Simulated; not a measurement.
# Monolayer NbSeS (1H type, a generated structure): what a tunnelling microscope would see, part 2 of 2

The task: relax monolayer NbSeS (1H type, a generated structure) and compute the vacuum tail of its states by energy, as an STM tip samples it.

DFT PBE+D3(BJ), scalar-relativistic, plane waves, PAW. The steps go on from the part before.

## Step 5: Densities by energy window

The windows are in eV from the zero of bias; a denser mesh resolves them.

Contents of input.yaml:

```yaml
crystal:
  lattice:
    - [3.3748491312, 0.0, 0.0]
    - [-1.6874245656, 2.9227050816, 0.0]
    - [0.0, 0.0, 23.2472592699]
  atoms:
    - { symbol: Nb, position: [0.0, 0.0, 0.5048354109] }
    - { symbol: S, position: [0.3333333333, 0.6666666667, 0.5696977586] }
    - { symbol: Se, position: [0.3333333333, 0.6666666667, 0.4302740397] }
basis:
  ecutwfc: 420.0
  fft_grid_basis: typed
kpoints:
  mp_grid: { grid: [36, 36, 1] }
hamiltonian:
  xc: pbe
  dispersion: d3bj
  pseudopotentials: { kind: paw }
scf:
  occupations: { method: gaussian, width: 0.05 }
output:
  forces: true
  eigenvalues: true
  band_densities:
    - { e_range: [-2.0, -1.0] }
    - { e_range: [-1.0, -0.5] }
    - { e_range: [-0.5, -0.25] }
    - { e_range: [-0.25, 0.0] }
    - { e_range: [0.0, 0.25] }
    - { e_range: [0.25, 0.5] }
    - { e_range: [0.5, 1.0] }
    - { e_range: [1.0, 1.5] }
  band_residual_tolerance: 1.0e-05
  write_potential: true
  elf: true
  write_density: true
  volumetric_format: npy
efield:
  axis: 3
  dipole_correction: true
  ramp_width: 0.04
checkpoint:
  read: start.run
  write: ck
  compress: false
  write_wavefunctions: false
  write_every: 100000
```

Command:

```sh
$ dft run input.yaml --threads 1 --pin off --max-ram 2211MiB --backend cpu --events-out ev --progress --plain --runs-dir out
```

What it wrote:

```text
Warning: RAYON_NUM_THREADS=1 ignored (pool sized by the plan → 1); use --threads N
Engine: dft, aarch64-unknown-linux-gnu
Pseudopotentials: kind: paw
Pseudopotential: Nb, paw, valence charge 13, recommended cutoff 420 eV (normal), Nb.paw
Pseudopotential: S, paw, valence charge 6, recommended cutoff 420 eV (normal), S.paw
Pseudopotential: Se, paw, valence charge 16, recommended cutoff 420 eV (normal), Se.paw
Functional definition: PBE
  parameter kappa = 0.804
  parameter beta = 0.06672455060314922
  exchange = pbe_x(kappa = kappa, mu = beta*pi^2/3)
  correlation = pbe_c(beta = beta)
Crystal: 3 atoms, lattice volume = 229.304 Å³
Basis set: ecut = 420 eV, 4529 PW (Γ), exchange–correlation on 48×48×320 points (8 copies of the dense FFT grid, shifted against one another)
Bands: 22, of which v1, the nominal top of the filled ones, is band 18 counted from 1 (17 counted from 0)
Symmetry: 6 space group operations
Space group: P3m1 (ITA 156), of the structure as read, at distance tolerance 6.1e-5 Å
k-points: 127 of 1296 (time reversal used)
Non-local potential: Nb, projectors of the file, l = 0: 3, l = 1: 2, l = 2: 2, l = 3: 1
Non-local potential: S, projectors of the file, l = 0: 2, l = 1: 2, l = 2: 2
Non-local potential: Se, projectors of the file, l = 0: 2, l = 1: 2, l = 2: 3, l = 3: 1
PAW form: soft (Blöchl's): semilocal exchange-correlation on the pseudo side does not see the compensation charge
PAW one-centre angular grid: Nb, 590 points (default); XC on 64 Gauss nodes
PAW one-centre angular grid: S, 110 points (default); XC on 64 Gauss nodes
PAW one-centre angular grid: Se, 590 points (default); XC on 64 Gauss nodes
Initial density: read from a saved state, or passed on in memory by an earlier SCF of this step, an earlier step, the calling program or the single point that the run made first
Initial wavefunctions: pseudopotential atomic-orbital guess
Functional: x = pbe(κ = 0.804, μ = 0.2195149727645171), c = pbe(β = 0.06672455060314922)
iter 1 solved again at ethr=1.43e-6 eV; its pass at ethr=3.10e-3 eV (dr2=4.99e-4 eV) is discarded
SCF iter   1: F=—  HF=-10927.259178 eV  |F-HF|=—  |Δ(HF+E_count)|=         —  Δρ=2.23e-4  dr2=1.97e-4  ethr=1.43e-6  p=-0.013 e·Å  D=-1.03e-2 V/Å  ΔV_dip=0.24 eV  dr2_dipole=3.22e-6  V_vac-E_F(+/−)=5.83/5.59 eV  ⟨swp⟩=4.3  Hψ=24229  notcnv=0
efield: sawtooth ramp at fractional position 0.9800 (handed on by an earlier solve), width 0.0400; the density the first Hamiltonian is built on has a dipole p = -0.013 e·Å; the dipole correction subtracts the counter field D = -1.03e-2 V/Å, which shifts the + side's vacuum level by +0.24 eV against the − side's; the planar-averaged density in the ramp window peaks in size at 6.7e-6 e/Å³
preconditioner: auto → LDOS  [metal: Δε(μ)=0.022 eV  Ē_g=7.939 eV  σ=0.050 eV  W_gap=0.25  n_scr=14 (ndim 8)  ℏωp=10.1 eV  f_vac=0.706  D(μ)=2.80/eV (n_scr^D=10)  β→1.0]
SCF iter   2: F=—  HF=-10927.259142 eV  |F-HF|=—  |Δ(HF+E_count)|=   3.59e-5  Δρ=1.02e-4  dr2=3.83e-5  ethr=5.62e-7  p=-0.013 e·Å  D=-1.03e-2 V/Å  ΔV_dip=0.24 eV  dr2_dipole=3.81e-6  V_vac-E_F(+/−)=5.84/5.60 eV  ⟨swp⟩=2.0  Hψ=4112  notcnv=0
SCF iter   3: F=—  HF=-10927.259066 eV  |F-HF|=—  |Δ(HF+E_count)|=   7.65e-5  Δρ=3.27e-5  dr2=6.87e-6  ethr=1.10e-7  p=-0.013 e·Å  D=-1.06e-2 V/Å  ΔV_dip=0.25 eV  dr2_dipole=1.15e-8  V_vac-E_F(+/−)=5.84/5.60 eV  ⟨swp⟩=2.2  Hψ=3992  notcnv=0
SCF iter   4: F=—  HF=-10927.259066 eV  |F-HF|=—  |Δ(HF+E_count)|=   2.54e-7  Δρ=1.27e-5  dr2=7.32e-7  ethr=1.96e-8  p=-0.013 e·Å  D=-1.05e-2 V/Å  ΔV_dip=0.24 eV  dr2_dipole=8.40e-8  V_vac-E_F(+/−)=5.84/5.60 eV  ⟨swp⟩=2.0  Hψ=3618  notcnv=0
SCF iter   5: F=-10927.259066 eV  HF=-10927.259066 eV  |F-HF|=3.01e-8  |Δ(HF+E_count)|=   1.29e-7  Δρ=3.78e-6  dr2=9.22e-8  ethr=2.86e-10  p=-0.013 e·Å  D=-1.05e-2 V/Å  ΔV_dip=0.24 eV  dr2_dipole=5.06e-10  V_vac-E_F(+/−)=5.84/5.60 eV  ⟨swp⟩=14.4  Hψ=25598  notcnv=0
SCF 1 converged in 5 iterations: F = -10927.259066 eV  dr2 = 9.22e-8
WARN: The output density's exchange-correlation potential varies sharply where the density is thin. Do not read a vacuum level from v_tot or v_xc, or from such a field of the output density. On a cell that repeats whose density bears no net charge and no dipole along the vacuum's axis use v_es (v_loc + v_h of the components); under efield.dipole_correction with no amplitude use v_es + v_field, which holds any external_charges[].barrier, or the levels of the report's work_function block, which leave it out; under a non-zero efield.amplitude the vacuum is tilted and has no level; on a cell that repeats and bears such a dipole with no correction it is tilted too, and efield.dipole_correction with no amplitude gives each side of its ramp a level where efield: is served; in a cell that repeats whose density bears a net charge (total_charge, or a fill off its count) it is curved and has none; of a slab under crystal.periodic whose density bears no net charge use v_es, which has a level on each side, short of where the two are joined; of another it falls or rises all the way out and has none; of a slab beside external_charges read slab_vacuum_level instead, which it has where they leave it neutral. The grid or the basis barely resolves most such structure, and the values can differ between equally converged runs; as a rule a tighter scf.convergence.dr2_threshold does not remove it. Where the density itself ripples (under the LDA too) a higher basis.ecutwfc lessens it. The files hold the spikes' plane waves up to the density's cutoff. Files: v_tot_of_output_density and the like, and their columns of v_z.tsv (output.write_potential); v_xc_of_output_density and the like, and their columns of v_comp_z.tsv (output.write_potential_components). Measured: with its Gaussian average of σ = 0.25 Å subtracted twice, the exchange-correlation potential is over 0.1 eV at 3 of the grid points where the equally averaged density (valence and model cores) is under 1e-3 e/Å³, and 0.118 eV at the most among them, at an averaged density of 8.1e-10 e/Å³. The input density's (outcome.potential() and, of a run that writes arrays, v_tot and v_xc) is over 0.1 eV, so measured, at 75 points of its own thin density, 0.150 eV at the most. See output.write_potential in the manual, Limitations
SCF converged after 5 iterations
Free energy (F): -10927.259066 eV
Harris-Foulkes:  -10927.259066 eV  (|F-HF|=3.01e-8)
Internal energy: -10927.255567 eV  (E = F + TS)
E sigma→0 (E₀):  -10927.257316 eV
Entropy (-TS):   -0.003499 eV (-1.166 meV/atom)
Fermi energy:    -1.464496 eV
Dipole field:    D = -0.010559 V/Å  (p = -0.013380 e·Å, saw-weighted, corrected)
Work function:   Φ+ = 5.8442 eV   Φ− = 5.5988 eV
Levels:          The Fermi level and band energies are counted from a zero that moves with the ramp; work functions are not
--- Per-component energies (eV) ---
  E_band       = -899.931549
  E_kinetic    = 620.099872
  E_local      = -31502.766888  (includes V_loc(G=0)·N_el)
  E_nonlocal   = -448.640503
  E_hartree    = 15361.723447
  E_xc         = -377.364580
  E_vxc        = -399.210437  (∫ρ·V_xc dr)
  E_paw        = -5584.499729  (= ΣΔE_a)
  E_vpaw       = 107.267511  (= ΣTr[D̂ρ^β])
  E_aug_tail   = -0.000582  (compensation charges beyond the density's cutoff)
  E_efield     = 0.000071  (sawtooth field / dipole correction)
  E_vefield    = -0.155619  (∫n·V_field dr)
  E_ewald      = 11005.157094
  E_disp       = -0.963769  (pairwise vdW)
  E_smearing   = -0.003499  (= −TS)
  E_closure    = -0.000000  (closes the sum)
  Σ components = -10927.259066   (vs F -10927.259066, Δ=0.00e0)
--- Forces (eV/Å), atoms counted from 1 ---
  atom   1  Nb    -0.00000000    -0.00000000     0.00348197
  atom   2  S      0.00000000    -0.00000000     0.02546214
  atom   3  Se     0.00000000    -0.00000000    -0.02897915
  max |Σ_I F_I| component: 3.50e-5 eV/Å
--- Band table (eV; the first three rows and the last of 127) ---
  k-point 0: bands = ["-56.3989", "-48.4470", "-48.4470", "-48.4109", "-48.4109", "-48.3965", "-32.5099", "-32.3485", "-32.3485", "-15.1043", "-13.9550", "-6.4827", "-3.7693", "-3.7693", "-2.9805", "-2.2927", "-2.2927", "-0.6762", "1.5731", "1.5731", "1.7796", "1.7796"]
  k-point 1: bands = ["-56.3987", "-48.4470", "-48.4470", "-48.4109", "-48.4109", "-48.3965", "-32.5094", "-32.3511", "-32.3490", "-15.0946", "-13.9513", "-6.4707", "-3.8014", "-3.7631", "-2.9993", "-2.3071", "-2.2902", "-0.6836", "1.5542", "1.5937", "1.7447", "1.7686"]
  k-point 2: bands = ["-56.3980", "-48.4470", "-48.4470", "-48.4109", "-48.4109", "-48.3964", "-32.5077", "-32.3588", "-32.3508", "-15.0658", "-13.9404", "-6.4348", "-3.8918", "-3.7452", "-3.0579", "-2.3481", "-2.2849", "-0.7072", "1.4971", "1.6519", "1.6614", "1.7384"]
  k-point 126: bands = ["-56.3650", "-48.4452", "-48.4451", "-48.4118", "-48.4112", "-48.3948", "-32.6029", "-32.5551", "-32.4266", "-13.4053", "-13.2581", "-6.1326", "-5.4941", "-5.0183", "-4.6798", "-3.9759", "-3.1564", "-0.9416", "0.6356", "2.1424", "2.4726", "3.5361"]
--- Band densities, each state counted as filled ---
  window                                       electrons  max residual (eV)  cut levels
  e_range: [-2, -1]                             2.861111             3.2e-9           0
  e_range: [-1, -0.5]                           0.841049             2.9e-9           0
  e_range: [-0.5, -0.25]                        0.138889             3.2e-9           0
  e_range: [-0.25, 0]                           0.893519             4.9e-9           0
  e_range: [0, 0.25]                            0.472222             3.7e-6           0
  e_range: [0.25, 0.5]                          0.324074             3.4e-6           0
  e_range: [0.5, 1]                             0.171296             2.3e-6           0
  e_range: [1, 1.5]                             0.000000                  -           0
```

It took 65 s on 1 thread of Arm Neoverse V2, shared host; peak memory 0.77 GiB.

This gives work function 5.84 eV (top face), 5.60 eV (bottom face); dipole along +c -0.013 e·Å per cell.

band_densities.tsv:

```
# window	n_electrons	max_residual_ev	n_cut_levels
# fermi_ev = -1.464496
# range_zeros_ev = -1.464496
# range_zeros_ev: from where a range's energies are measured, in spin up and in spin down where the run solves two channels
e_range_-2_-1	2.861111	3.150e-9	0
e_range_-1_-0.5	0.841049	2.855e-9	0
e_range_-0.5_-0.25	0.138889	3.220e-9	0
e_range_-0.25_0	0.893519	4.942e-9	0
e_range_0_0.25	0.472222	3.650e-6	0
e_range_0.25_0.5	0.324074	3.432e-6	0
e_range_0.5_1	0.171296	2.254e-6	0
e_range_1_1.5	0.000000	-	0
```

## Step 6: STM images

Tersoff–Hamann simulation (s-wave tip); biases are sample biases.

Images at several biases, each described by its contrast.

```
   bias  set point (e/Å³)  corrugation  brightest over
−1.00 V        1.6 × 10⁻⁴        80 pm     top S atoms
−0.50 V        7.9 × 10⁻⁵        95 pm     top S atoms
−0.25 V        6.4 × 10⁻⁵        96 pm     top S atoms
+0.25 V        3.8 × 10⁻⁵        90 pm     top S atoms
+0.50 V        8.6 × 10⁻⁵        87 pm     top S atoms
+1.00 V        2.1 × 10⁻⁴        62 pm     top S atoms
```

The slab has states at the Fermi level, though not all of them need reach the top face. Its work function (top face) is 5.84 eV.

Constant-current image at a set point of 7.7 × 10⁻⁷ e/Å³, bias −0.25 V (filled states), over one surface cell. Columns run along a, rows up along b; exposed atoms at S (0.33, 0.67), Nb (1.00, 1.00).

Values in pm, 16 rows by 16 columns:
```
 3.14  9.05 17.29 25.23 31.83 36.81 40.12 41.76 41.76 40.12 36.81 31.83 25.23 17.29  9.05  3.14
10.45 17.29 25.03 31.98 37.55 41.55 43.93 44.72 43.93 41.55 37.55 31.98 25.03 17.29 10.45  7.51
18.57 25.23 31.98 37.81 42.29 45.30 46.80 46.80 45.30 42.29 37.81 31.98 25.23 18.57 14.09 14.09
25.81 31.83 37.55 42.29 45.76 47.87 48.56 47.87 45.76 42.29 37.55 31.83 25.81 20.84 18.84 20.84
31.57 36.81 41.55 45.30 47.87 49.16 49.16 47.87 45.30 41.55 36.81 31.57 26.72 23.65 23.65 26.72
35.69 40.12 43.93 46.80 48.56 49.16 48.56 46.80 43.93 40.12 35.69 31.27 27.83 26.51 27.83 31.27
38.15 41.76 44.72 46.80 47.87 47.87 46.80 44.72 41.76 38.15 34.34 31.00 29.00 29.00 31.00 34.34
38.97 41.76 43.93 45.30 45.76 45.30 43.93 41.76 38.97 35.87 32.95 30.80 30.01 30.80 32.95 35.87
38.15 40.12 41.55 42.29 42.29 41.55 40.12 38.15 35.87 33.61 31.75 30.69 30.69 31.75 33.61 35.87
35.69 36.81 37.55 37.81 37.55 36.81 35.69 34.34 32.95 31.75 30.93 30.64 30.93 31.75 32.95 34.34
31.57 31.83 31.98 31.98 31.83 31.57 31.27 31.00 30.80 30.69 30.64 30.64 30.69 30.80 31.00 31.27
25.81 25.23 25.03 25.23 25.81 26.72 27.83 29.00 30.01 30.69 30.93 30.69 30.01 29.00 27.83 26.72
18.57 17.29 17.29 18.57 20.84 23.65 26.51 29.00 30.80 31.75 31.75 30.80 29.00 26.51 23.65 20.84
10.45  9.05 10.45 14.09 18.84 23.65 27.83 31.00 32.95 33.61 32.95 31.00 27.83 23.65 18.84 14.09
 3.14  3.14  7.51 14.09 20.84 26.72 31.27 34.34 35.87 35.87 34.34 31.27 26.72 20.84 14.09  7.51
 0.00  3.14 10.45 18.57 25.81 31.57 35.69 38.15 38.97 38.15 35.69 31.57 25.81 18.57 10.45  3.14
```

The brightest spots lie over the top S atoms; the darkest points are over the Nb atoms about 1.5 Å below the slab's top atoms. The corrugation is 49 pm at a mean tip height of 4.0 Å.

Constant-current image at a set point of 6.6 × 10⁻⁷ e/Å³, bias +0.25 V (empty states), over one surface cell. Columns run along a, rows up along b; exposed atoms at S (0.33, 0.67), Nb (1.00, 1.00).

Ten even steps from '0' (0.00 pm) to '9' (27.22 pm):
```
0124567887654210
1245678887654211
2457889988754222
4568999998654323
5678999987654334
6789999987654445
7889999887655556
7888988876555556
7778877766555566
6667666655555556
5555555555555555
4444444555555544
2222334555555433
1112234556554322
0012345666654321
0012456777654210
```

The brightest spots lie over the top S atoms; the darkest points are over the Nb atoms about 1.5 Å below the slab's top atoms. The corrugation is 27 pm at a mean tip height of 4.0 Å.

## Step 7: Decay, spin and depth

Decay of the current with height.

Near 4 Å the plane average falls as exp(−2.93 z/Å), a factor of 19 per ångström, which gives an apparent barrier of 8.2 eV (0.952 eV Å² times the slope squared). The vacuum level lies 5.84 eV above zero bias.

Shares of each window's states by atomic plane (%), top plane first:

| window (eV) | states | 1 S | 2 Nb | 3 Se |
| --- | --- | --- | --- | --- |
| -2 to -1 | 2.86 | 27 | 26 | 46 |
| -1 to -0.5 | 0.84 | 23 | 23 | 54 |
| -0.5 to -0.25 | 0.14 | 29 | 58 | 13 |
| -0.25 to +0 | 0.89 | 26 | 59 | 14 |
| +0 to +0.25 | 0.47 | 24 | 61 | 15 |
| +0.25 to +0.5 | 0.32 | 24 | 62 | 14 |
| +0.5 to +1 | 0.17 | 39 | 44 | 17 |

## Step 8: Results

The summary covers parts 1 to 2.

| quantity | value |
| --- | --- |
| work function, top face | 5.84 eV |
| gap of the slab on its mesh | none (metal) |
| corrugation at −0.25 V, tip 4.0 Å up | 49 pm |
| corrugation at +0.25 V, tip 4.0 Å up | 27 pm |

**Reading.** At −0.25 V the brightest spots lie over the top S atoms; the darkest points are over the Nb atoms about 1.5 Å below the slab's top atoms. At +0.25 V the brightest spots lie over the top S atoms; the darkest points are over the Nb atoms about 1.5 Å below the slab's top atoms. The model has an s-wave tip and no tip-sample forces.
